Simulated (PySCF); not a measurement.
# CsP (triplet): the SCF solver's settings

The same problem is solved with other solver options, one edit a run.

The runs use PySCF 2.14.0; method and basis as typed in the scripts.

5 further runs of the same task are left out: 3 for a known fault of the program, 2 that didn't finish.

## (1) Where the work starts

CsP (triplet): 2 atoms, charge 0, spin multiplicity 3.

Bond lengths: Cs1–P2 3.270 Å.

## (2) Base script

Contents of input.py:

```python
from pyscf import gto, scf, mp

mol = gto.M(
    atom='Cs 0 0 0; P 0 0 3.27',
    basis='def2-tzvp',
    ecp={'Cs': 'def2-tzvp'},
    charge=0,
    spin=2,
    verbose=4,
)
mf = scf.UHF(mol)
mf.kernel()
mp.MP2(mf, frozen=5).kernel()
mf.dip_moment()
print('orbital energies (hartree):', [e[max(0, n-3):n+3].round(4) for e, n in zip(mf.mo_energy, mol.nelec)])
```

Launch:

```bash
$ OMP_NUM_THREADS=1 python input.py
```

Its log is not repeated here.

Base result: E(SCF) = -360.575449 Eh, 10 cycles, E(MP2) − E(SCF) = -0.20724 Eh, ⟨S²⟩ = 2.016, μ = 11.56 D (of the SCF density).

The bond length is a typed value, not an optimised one. The triplet is typed in the script; nothing here shows that it is the ground state.

## (3) Damping 0.5

Edit 1 changes damping: none → 0.5.

input.py, as its differences from that of step 2:

```diff
@@ -11,2 +11,4 @@
 mf = scf.UHF(mol)
+mf.damp = 0.5
+mf.diis_start_cycle = 8
 mf.kernel()
```

Launch:

```bash
$ OMP_NUM_THREADS=1 python input.py
```

Standard output:

```text
PySCF version 2.14.0

[INPUT] verbose = 4
[INPUT] num. atoms = 2
[INPUT] num. electrons = 24
[INPUT] charge = 0
[INPUT] spin (= nelec alpha-beta = 2S) = 2
[INPUT] symmetry False subgroup None
[INPUT] Mole.unit = angstrom
[INPUT] Symbol           X                Y                Z      unit          X                Y                Z       unit  Magmom
[INPUT]  1 Cs     0.000000000000   0.000000000000   0.000000000000 AA    0.000000000000   0.000000000000   0.000000000000 Bohr   0.0
[INPUT]  2 P      0.000000000000   0.000000000000   3.270000000000 AA    0.000000000000   0.000000000000   6.179404427328 Bohr   0.0

nuclear repulsion = 21.8467655884404
number of shells = 24
number of NR pGTOs = 103
number of NR cGTOs = 66
basis = def2-tzvp
ecp = {'Cs': 'def2-tzvp'}

******** <class 'pyscf.scf.uhf.UHF'> ********
method = UHF
initial guess = minao
damping factor = 0.5
level_shift factor = 0
DIIS = <class 'pyscf.scf.diis.CDIIS'>
diis_start_cycle = 8
diis_space = 8
diis_damp = 0
SCF conv_tol = 1e-09
SCF conv_tol_grad = None
SCF max_cycles = 50
direct_scf = True
direct_scf_tol = 1e-13
number electrons alpha = 13  beta = 11
Set gradient conv threshold to 3.16228e-05
init E= -356.884787608259
[... the frontier-level lines of each cycle are left out ...]

cycle= 1 E= -360.552638574789  delta_E= -3.67  |g|= 0.24  |ddm|= 1.45
cycle= 2 E= -360.568382795319  delta_E= -0.0157  |g|= 0.125  |ddm|= 0.17
cycle= 3 E= -360.572693485311  delta_E= -0.00431  |g|= 0.0684  |ddm|= 0.0829
cycle= 4 E= -360.574226319022  delta_E= -0.00153  |g|= 0.0393  |ddm|= 0.0454
cycle= 5 E= -360.574862509118  delta_E= -0.000636  |g|= 0.0238  |ddm|= 0.0272
cycle= 6 E= -360.575153391196  delta_E= -0.000291  |g|= 0.0151  |ddm|= 0.0175
cycle= 7 E= -360.575295033895  delta_E= -0.000142  |g|= 0.0101  |ddm|= 0.0118
cycle= 8 E= -360.575415355832  delta_E= -0.00012  |g|= 0.00407  |ddm|= 0.0164
cycle= 9 E= -360.575440893926  delta_E= -2.55e-05  |g|= 0.00192  |ddm|= 0.00726
cycle= 10 E= -360.575449206419  delta_E= -8.31e-06  |g|= 0.000239  |ddm|= 0.00662
cycle= 11 E= -360.57544941594  delta_E= -2.1e-07  |g|= 7e-05  |ddm|= 0.00126
cycle= 12 E= -360.575449436004  delta_E= -2.01e-08  |g|= 3.34e-05  |ddm|= 0.000386
cycle= 13 E= -360.575449441764  delta_E= -5.76e-09  |g|= 2.01e-05  |ddm|= 0.000227
cycle= 14 E= -360.575449444633  delta_E= -2.87e-09  |g|= 9.08e-06  |ddm|= 0.000213
cycle= 15 E= -360.575449445244  delta_E= -6.11e-10  |g|= 2.83e-06  |ddm|= 0.000117
Extra cycle  E= -360.575449445267  delta_E= -2.39e-11  |g|= 1.92e-06  |ddm|= 9.53e-06
converged SCF energy = -360.575449445267  <S^2> = 2.0159778  2S+1 = 3.010633

******** <class 'pyscf.mp.ump2.UMP2'> ********
nocc = (np.int64(8), np.int64(6)), nmo = (61, 61)
frozen orbitals 5
E(UMP2) = -360.782686396905  E_corr = -0.207236951637329
E(SCS-UMP2) = -360.776139114332  E_corr = -0.20068966906501
E_corr(same-spin) = -0.0553784687305204
E_corr(oppo-spin) = -0.151858482906809
Dipole moment(X, Y, Z, Debye): -0.00000, -0.00000, -11.56216
orbital energies (hartree): [array([-0.2719, -0.2719, -0.2211, -0.0071,  0.0199,  0.0199]), array([-0.6736, -0.5035, -0.1896, -0.0069,  0.0195,  0.0195])]
```

Run time: 1.8 s. Hardware: 1 thread of Arm Neoverse V1, shared host.

This run: E(SCF) = -360.575449 Eh (no change), 15 cycles, E(MP2) − E(SCF) = -0.20724 Eh, ⟨S²⟩ = 2.016, μ = 11.56 D (of the SCF density).

The script also starts DIIS later, which adds to the count of cycles.

## (4) DIIS space 20

Edit 2 changes DIIS space: default → 20.

input.py, as its differences from that of step 2:

```diff
@@ -11,2 +11,3 @@
 mf = scf.UHF(mol)
+mf.diis_space = 20
 mf.kernel()
```

Launch:

```bash
$ OMP_NUM_THREADS=1 python input.py
```

Standard output:

```text
PySCF version 2.14.0

[INPUT] verbose = 4
[INPUT] num. atoms = 2
[INPUT] num. electrons = 24
[INPUT] charge = 0
[INPUT] spin (= nelec alpha-beta = 2S) = 2
[INPUT] symmetry False subgroup None
[INPUT] Mole.unit = angstrom
[INPUT] Symbol           X                Y                Z      unit          X                Y                Z       unit  Magmom
[INPUT]  1 Cs     0.000000000000   0.000000000000   0.000000000000 AA    0.000000000000   0.000000000000   0.000000000000 Bohr   0.0
[INPUT]  2 P      0.000000000000   0.000000000000   3.270000000000 AA    0.000000000000   0.000000000000   6.179404427328 Bohr   0.0

nuclear repulsion = 21.8467655884404
number of shells = 24
number of NR pGTOs = 103
number of NR cGTOs = 66
basis = def2-tzvp
ecp = {'Cs': 'def2-tzvp'}

******** <class 'pyscf.scf.uhf.UHF'> ********
method = UHF
initial guess = minao
damping factor = 0
level_shift factor = 0
DIIS = <class 'pyscf.scf.diis.CDIIS'>
diis_start_cycle = 1
diis_space = 20
diis_damp = 0
SCF conv_tol = 1e-09
SCF conv_tol_grad = None
SCF max_cycles = 50
direct_scf = True
direct_scf_tol = 1e-13
number electrons alpha = 13  beta = 11
Set gradient conv threshold to 3.16228e-05
init E= -356.884787608259
[... the frontier-level lines of each cycle are left out ...]

cycle= 1 E= -360.552638574789  delta_E= -3.67  |g|= 0.24  |ddm|= 1.45
cycle= 2 E= -360.57333622663  delta_E= -0.0207  |g|= 0.0433  |ddm|= 0.334
cycle= 3 E= -360.575082685144  delta_E= -0.00175  |g|= 0.0164  |ddm|= 0.0777
cycle= 4 E= -360.575378037856  delta_E= -0.000295  |g|= 0.00582  |ddm|= 0.026
cycle= 5 E= -360.57544607588  delta_E= -6.8e-05  |g|= 0.00106  |ddm|= 0.0172
cycle= 6 E= -360.575448965309  delta_E= -2.89e-06  |g|= 0.000372  |ddm|= 0.00367
cycle= 7 E= -360.575449405734  delta_E= -4.4e-07  |g|= 9.97e-05  |ddm|= 0.00173
cycle= 8 E= -360.575449441445  delta_E= -3.57e-08  |g|= 2.79e-05  |ddm|= 0.000555
cycle= 9 E= -360.575449444269  delta_E= -2.82e-09  |g|= 1.31e-05  |ddm|= 0.00015
cycle= 10 E= -360.575449445045  delta_E= -7.75e-10  |g|= 5.86e-06  |ddm|= 9.23e-05
Extra cycle  E= -360.575449445153  delta_E= -1.09e-10  |g|= 4.25e-06  |ddm|= 2.31e-05
converged SCF energy = -360.575449445153  <S^2> = 2.0159805  2S+1 = 3.0106348

******** <class 'pyscf.mp.ump2.UMP2'> ********
nocc = (np.int64(8), np.int64(6)), nmo = (61, 61)
frozen orbitals 5
E(UMP2) = -360.782686714268  E_corr = -0.207237269114654
E(SCS-UMP2) = -360.77613942101  E_corr = -0.200689975856542
E_corr(same-spin) = -0.0553785543242804
E_corr(oppo-spin) = -0.151858714790373
Dipole moment(X, Y, Z, Debye):  0.00000,  0.00000, -11.56209
orbital energies (hartree): [array([-0.2719, -0.2719, -0.2211, -0.0071,  0.0199,  0.0199]), array([-0.6736, -0.5035, -0.1896, -0.0069,  0.0195,  0.0195])]
```

Run time: 1.5 s. Hardware: 1 thread of Arm Neoverse V1, shared host.

Outcome: E(SCF) = -360.575449 Eh (no change), 10 cycles, E(MP2) − E(SCF) = -0.20724 Eh, ⟨S²⟩ = 2.016, μ = 11.56 D (of the SCF density).

## (5) Smearing width 0.01 hartree

Edit 3 changes smearing width: none → 0.01 hartree; step after the SCF: mp2 → none.

input.py, as its differences from that of step 2:

```diff
@@ -1,2 +1,2 @@
-from pyscf import gto, scf, mp
+from pyscf import gto, scf
 
@@ -11,4 +11,4 @@
 mf = scf.UHF(mol)
+mf = scf.addons.smearing_(mf, sigma=0.01, method='fermi')
 mf.kernel()
-mp.MP2(mf, frozen=5).kernel()
 mf.dip_moment()
```

Launch:

```bash
$ OMP_NUM_THREADS=1 python input.py
```

Standard output:

```text
PySCF version 2.14.0

[INPUT] verbose = 4
[INPUT] num. atoms = 2
[INPUT] num. electrons = 24
[INPUT] charge = 0
[INPUT] spin (= nelec alpha-beta = 2S) = 2
[INPUT] symmetry False subgroup None
[INPUT] Mole.unit = angstrom
[INPUT] Symbol           X                Y                Z      unit          X                Y                Z       unit  Magmom
[INPUT]  1 Cs     0.000000000000   0.000000000000   0.000000000000 AA    0.000000000000   0.000000000000   0.000000000000 Bohr   0.0
[INPUT]  2 P      0.000000000000   0.000000000000   3.270000000000 AA    0.000000000000   0.000000000000   6.179404427328 Bohr   0.0

nuclear repulsion = 21.8467655884404
number of shells = 24
number of NR pGTOs = 103
number of NR cGTOs = 66
basis = def2-tzvp
ecp = {'Cs': 'def2-tzvp'}

******** <class 'pyscf.scf.smearing.SmearingUHF'> ********
method = SmearingUHF
initial guess = minao
damping factor = 0
level_shift factor = 0
DIIS = <class 'pyscf.scf.diis.CDIIS'>
diis_start_cycle = 1
diis_space = 8
diis_damp = 0
SCF conv_tol = 1e-09
SCF conv_tol_grad = None
SCF max_cycles = 50
direct_scf = True
direct_scf_tol = 1e-13
number electrons alpha = 13  beta = 11
Set gradient conv threshold to 3.16228e-05
init E= -356.884787608259
    sigma = 0.01  Optimized mu = -0.261046868544  entropy = 3.61714966182
    Total E(T) = -360.317300394136  Free energy = -360.353471890755  E0 = -360.335386142445
cycle= 1 E= -360.317300394136  delta_E= -3.43  |g|= 0.444  |ddm|= 1.32
    sigma = 0.01  Optimized mu = -0.0744788127303  entropy = 2.81759062727
    Total E(T) = -360.373758656599  Free energy = -360.401934562872  E0 = -360.387846609736
cycle= 2 E= -360.373758656599  delta_E= -0.0565  |g|= 0.188  |ddm|= 0.423
    sigma = 0.01  Optimized mu = -0.110641447848  entropy = 2.77345464436
    Total E(T) = -360.38053232951  Free energy = -360.408266875954  E0 = -360.394399602732
cycle= 3 E= -360.38053232951  delta_E= -0.00677  |g|= 0.0773  |ddm|= 0.193
    sigma = 0.01  Optimized mu = -0.0912249919252  entropy = 2.77781252466
    Total E(T) = -360.381879448611  Free energy = -360.409657573858  E0 = -360.395768511235
cycle= 4 E= -360.381879448611  delta_E= -0.00135  |g|= 0.0149  |ddm|= 0.0568
    sigma = 0.01  Optimized mu = -0.0914459989806  entropy = 2.77783914184
    Total E(T) = -360.382299529386  Free energy = -360.410077920804  E0 = -360.396188725095
cycle= 5 E= -360.382299529386  delta_E= -0.00042  |g|= 0.00561  |ddm|= 0.0558
    sigma = 0.01  Optimized mu = -0.091685402111  entropy = 2.77782087338
    Total E(T) = -360.382342695352  Free energy = -360.410120904086  E0 = -360.396231799719
cycle= 6 E= -360.382342695352  delta_E= -4.32e-05  |g|= 0.00109  |ddm|= 0.0201
    sigma = 0.01  Optimized mu = -0.0916525214087  entropy = 2.7778865162
    Total E(T) = -360.382345155893  Free energy = -360.410124021055  E0 = -360.396234588474
cycle= 7 E= -360.382345155893  delta_E= -2.46e-06  |g|= 0.000633  |ddm|= 0.00679
    sigma = 0.01  Optimized mu = -0.0915404365429  entropy = 2.77794882348
    Total E(T) = -360.382344664988  Free energy = -360.410124153223  E0 = -360.396234409105
cycle= 8 E= -360.382344664988  delta_E= 4.91e-07  |g|= 0.000158  |ddm|= 0.000815
    sigma = 0.01  Optimized mu = -0.091563585696  entropy = 2.77793902849
    Total E(T) = -360.382344779159  Free energy = -360.410124169444  E0 = -360.396234474301
cycle= 9 E= -360.382344779159  delta_E= -1.14e-07  |g|= 2.02e-05  |ddm|= 0.000335
    sigma = 0.01  Optimized mu = -0.0915629083984  entropy = 2.7779397104
    Total E(T) = -360.382344773215  Free energy = -360.410124170319  E0 = -360.396234471767
cycle= 10 E= -360.382344773215  delta_E= 5.94e-09  |g|= 6.18e-06  |ddm|= 8.4e-05
    sigma = 0.01  Optimized mu = -0.0915619458531  entropy = 2.77794027025
    Total E(T) = -360.38234476813  Free energy = -360.410124170833  E0 = -360.396234469482
cycle= 11 E= -360.38234476813  delta_E= 5.09e-09  |g|= 6.92e-06  |ddm|= 3.62e-05
    sigma = 0.01  Optimized mu = -0.091561942895  entropy = 2.77794026022
    Total E(T) = -360.382344768672  Free energy = -360.410124171274  E0 = -360.396234469973
cycle= 12 E= -360.382344768672  delta_E= -5.42e-10  |g|= 9.55e-06  |ddm|= 1.26e-05
    sigma = 0.01  Optimized mu = -0.0915619186225  entropy = 2.77793962287
    Total E(T) = -360.382344808172  Free energy = -360.4101242044  E0 = -360.396234506286
Extra cycle  E= -360.382344808172  delta_E= -3.95e-08  |g|= 5.78e-05  |ddm|= 0.000231
converged SCF energy = -360.382344808172  <S^2> = -2.8421709e-14  2S+1 = 1
Dipole moment(X, Y, Z, Debye):  0.00000,  0.00000, -11.16315
orbital energies (hartree): [array([-0.2437, -0.0916, -0.0915, -0.0079,  0.02  ,  0.02  ]), array([-0.6802, -0.6185, -0.2437, -0.0916, -0.0915, -0.0079])]
```

It took 1.3 s on 1 thread of Arm Neoverse V1, shared host.

Outcome: E(SCF) = -360.382345 Eh, 12 cycles, ⟨S²⟩ = 0.000, μ = 11.16 D.

Smearing with one chemical potential does not keep the typed spin. The energy is that at the smeared occupations, without the entropy term. Smearing with one chemical potential need not keep the typed spin, and ⟨S²⟩ has no meaning at fractional occupations. Both spins end with the same levels: the smearing has lost the typed open shell.

## (6) Point-group symmetry on

Edit 4 changes point-group symmetry: off → on.

input.py, as its differences from that of step 2:

```diff
@@ -8,2 +8,3 @@
     spin=2,
+    symmetry=True,
     verbose=4,
```

Launch:

```bash
$ OMP_NUM_THREADS=1 python input.py
```

Standard output:

```text
[lines on the frontier levels of each cycle are left out]
PySCF version 2.14.0

[INPUT] verbose = 4
[INPUT] num. atoms = 2
[INPUT] num. electrons = 24
[INPUT] charge = 0
[INPUT] spin (= nelec alpha-beta = 2S) = 2
[INPUT] symmetry True subgroup None
[INPUT] Mole.unit = angstrom
[INPUT] Symbol           X                Y                Z      unit          X                Y                Z       unit  Magmom
[INPUT]  1 Cs     0.000000000000   0.000000000000   0.000000000000 AA    0.000000000000   0.000000000000   0.000000000000 Bohr   0.0
[INPUT]  2 P      0.000000000000   0.000000000000   3.270000000000 AA    0.000000000000   0.000000000000   6.179404427328 Bohr   0.0

nuclear repulsion = 21.8467655884404
point group symmetry = Coov
symmetry origin: [0.         0.         1.32415809]
symmetry axis x: [1. 0. 0.]
symmetry axis y: [0. 1. 0.]
symmetry axis z: [0. 0. 1.]
num. orbitals of irrep A1 = 24
num. orbitals of irrep E1x = 14
num. orbitals of irrep E1y = 14
num. orbitals of irrep E2x = 6
num. orbitals of irrep E2y = 6
num. orbitals of irrep E3x = 1
num. orbitals of irrep E3y = 1
number of shells = 24
number of NR pGTOs = 103
number of NR cGTOs = 66
basis = def2-tzvp
ecp = {'Cs': 'def2-tzvp'}

******** <class 'pyscf.scf.uhf_symm.SymAdaptedUHF'> ********
method = SymAdaptedUHF
initial guess = minao
damping factor = 0
level_shift factor = 0
DIIS = <class 'pyscf.scf.diis.CDIIS'>
diis_start_cycle = 1
diis_space = 8
diis_damp = 0
SCF conv_tol = 1e-09
SCF conv_tol_grad = None
SCF max_cycles = 50
direct_scf = True
direct_scf_tol = 1e-13
number electrons alpha = 13  beta = 11
Freeze 0 electrons in irreps []
    24 free electrons in irreps A1 E1x E1y E2x E2y E3x E3y
Set gradient conv threshold to 3.16228e-05
init E= -356.884787608259

cycle= 1 E= -360.55263857479  delta_E= -3.67  |g|= 0.24  |ddm|= 1.45
cycle= 2 E= -360.573336226631  delta_E= -0.0207  |g|= 0.0433  |ddm|= 0.334
cycle= 3 E= -360.575082685144  delta_E= -0.00175  |g|= 0.0164  |ddm|= 0.0777
cycle= 4 E= -360.575378037857  delta_E= -0.000295  |g|= 0.00582  |ddm|= 0.026
cycle= 5 E= -360.575446075881  delta_E= -6.8e-05  |g|= 0.00106  |ddm|= 0.0172
cycle= 6 E= -360.57544896531  delta_E= -2.89e-06  |g|= 0.000372  |ddm|= 0.00367
cycle= 7 E= -360.575449405735  delta_E= -4.4e-07  |g|= 9.97e-05  |ddm|= 0.00173
cycle= 8 E= -360.575449441446  delta_E= -3.57e-08  |g|= 2.79e-05  |ddm|= 0.000555
cycle= 9 E= -360.57544944427  delta_E= -2.82e-09  |g|= 1.31e-05  |ddm|= 0.00015
cycle= 10 E= -360.575449445045  delta_E= -7.75e-10  |g|= 5.88e-06  |ddm|= 9.2e-05
Extra cycle  E= -360.575449445154  delta_E= -1.08e-10  |g|= 4.26e-06  |ddm|= 2.32e-05
converged SCF energy = -360.575449445154  <S^2> = 2.0159805  2S+1 = 3.0106348

******** <class 'pyscf.mp.ump2.UMP2'> ********
nocc = (np.int64(8), np.int64(6)), nmo = (61, 61)
frozen orbitals 5
E(UMP2) = -360.782686715682  E_corr = -0.20723727052883
E(SCS-UMP2) = -360.776139422424  E_corr = -0.200689977269911
E_corr(same-spin) = -0.0553785546515599
E_corr(oppo-spin) = -0.15185871587727
Dipole moment(X, Y, Z, Debye):  0.00000,  0.00000, -11.56209
orbital energies (hartree): [array([-0.2719, -0.2719, -0.2211, -0.0071,  0.0199,  0.0199]), array([-0.6736, -0.5035, -0.1896, -0.0069,  0.0195,  0.0195])]
```

Run time: 1.5 s. Hardware: 1 thread of Arm Neoverse V1, shared host.

Result: E(SCF) = -360.575449 Eh (no change), 10 cycles, E(MP2) − E(SCF) = -0.20724 Eh, ⟨S²⟩ = 2.016, μ = 11.56 D (of the SCF density).

## (7) Side by side

```
                        run  E(SCF) (hartree)  from base (eV)  cycles  gap, α spin (eV)  SCF dipole (D)                           after the SCF
                       base       -360.575449               0      10              5.82           11.56  MP2 correlation -5.639 eV, core frozen
                damping 0.5       -360.575449          0.0000      15              5.82           11.56  MP2 correlation -5.639 eV, core frozen
              DIIS space 20       -360.575449          0.0000      10              5.82           11.56  MP2 correlation -5.639 eV, core frozen
smearing width 0.01 hartree       -360.382345  not comparable      12               n/a           11.16                                     n/a
    point-group symmetry on       -360.575449          0.0000      10              5.82           11.56  MP2 correlation -5.639 eV, core frozen
```

Wall time on 1 thread of Arm Neoverse V1, shared host, start-up included: base 1.6 s; damping 0.5 1.8 s; DIIS space 20 1.5 s; smearing width 0.01 hartree 1.3 s; point-group symmetry on 1.5 s.

Distance from each run's final energy (log10 hartree) by cycle:

```
                        run  cycle 1  cycle 2  cycle 3  cycle 5  cycle 8  cycle 12
                       base     -1.6     -2.7     -3.4     -5.5     -8.4      done
                damping 0.5     -1.6     -2.2     -2.6     -3.2     -4.5      -8.0
              DIIS space 20     -1.6     -2.7     -3.4     -5.5     -8.4      done
smearing width 0.01 hartree     -1.2     -2.1     -2.7     -4.3     -6.8      -7.4
    point-group symmetry on     -1.6     -2.7     -3.4     -5.5     -8.4      done
```

**Reading.** The SCF energy stays the same, to the digits that matter, with damping 0.5 or DIIS space 20 or point-group symmetry on. The base needs 10 cycles and the run with damping 0.5 needs 15.
